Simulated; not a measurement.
This script for a comparison of dispersion corrections of C2H7ISi, SMILES C[SiH](C)I with the program, Python API holds a mistake.

Script `disp_c2h7isi.py`:
```python
'''Dispersion corrections for C2H7ISi.'''

import dft as az


def main() -> None:
    geometry = (
        az.Crystal.molecule()
        .atom('C', (-0.8235, 1.2684, -0.0818))
        .atom('Si', (-0.459, -0.4915, -0.1145))
        .atom('C', (1.2517, -0.805, 0.4139))
        .atom('I', (-0.658, -1.3234, -2.4096))
        .atom('H', (-0.2062, 1.8772, -0.7681))
        .atom('H', (-0.7739, 1.7415, 0.9141))
        .atom('H', (-1.874, 1.4903, -0.4193))
        .atom('H', (-1.3571, -1.2119, 0.7585))
        .atom('H', (2.0079, -0.2734, -0.1733))
        .atom('H', (1.4473, -0.4543, 1.4755))
        .atom('H', (1.5102, -1.8747, 0.4252))
    )

    setup = geometry.basis(gaussian='def2-SVP')
    for name in ['b3lyp', 'r2scan']:
        for correction in ('d3bj', 'd4'):
            summary = setup.functional(name, dispersion=correction).run(threads=1, backend='cpu').report
            print(f'{name:8s} {correction:5s} total {summary["free_energy_ev"]:.5f} eV, of which dispersion {1000 * summary["dispersion"]["energy"]["ev"]:.2f} meV')


if __name__ == '__main__':
    main()
```

Output of `python disp_c2h7isi.py`:
```text
Traceback (most recent call last):
  File "disp_c2h7isi.py", line 30, in <module>
    main()
    ~~~~^^
  File "disp_c2h7isi.py", line 22, in main
    setup = geometry.basis(gaussian='def2-SVP')
            ^^^^^^^^^^^^^^
AttributeError: 'Crystal' object has no attribute 'basis'
```

Why does it end like this?

The fault: settings are called on the crystal, without .calculation(). Mended:

```diff
--- before
+++ after
@@ -21,3 +21,3 @@
 
-    setup = geometry.basis(gaussian='def2-SVP')
+    setup = geometry.calculation().basis(gaussian='def2-SVP')
     for name in ['b3lyp', 'r2scan']:
```

The mended script runs so:

Output of `python disp_c2h7isi.py`:
```text
b3lyp    d3bj  total -18167.86267 eV, of which dispersion -501.95 meV
b3lyp    d4    total -18167.78407 eV, of which dispersion -423.35 meV
DeckWarning: the engine holds no damping parameters fitted to this dispersion correction and functional, so the run takes those fitted to r2scan beside the three-body term, which d3bj leaves out (hamiltonian.dispersion, under Limitations)
r2scan   d3bj  total -18165.31960 eV, of which dispersion -79.33 meV
r2scan   d4    total -18165.30294 eV, of which dispersion -62.68 meV
```
(Warnings from the package without file and line.)

Notes:
- Total energies depend on the basis set; only differences at equal settings carry meaning.
- The geometry is a force-field or estimated start, not a minimum of this method, and the basis set is short of its limit. D4 holds the three-body term, and d3bj doesn't.
- def2 sets replace the cores of elements past krypton by effective core potentials.
- b3lyp holds the VWN-RPA fit, as in Gaussian; the form of ORCA and Turbomole is b3lyp5.
- A dispersion term here runs with damping parameters fitted for another variant or functional.
- Hardware and time: 27 s on 1 thread of Arm Neoverse V1 (shared host), peak memory 0.29 GiB.

(Lines on the test bed's own set-up are left out of the output.)
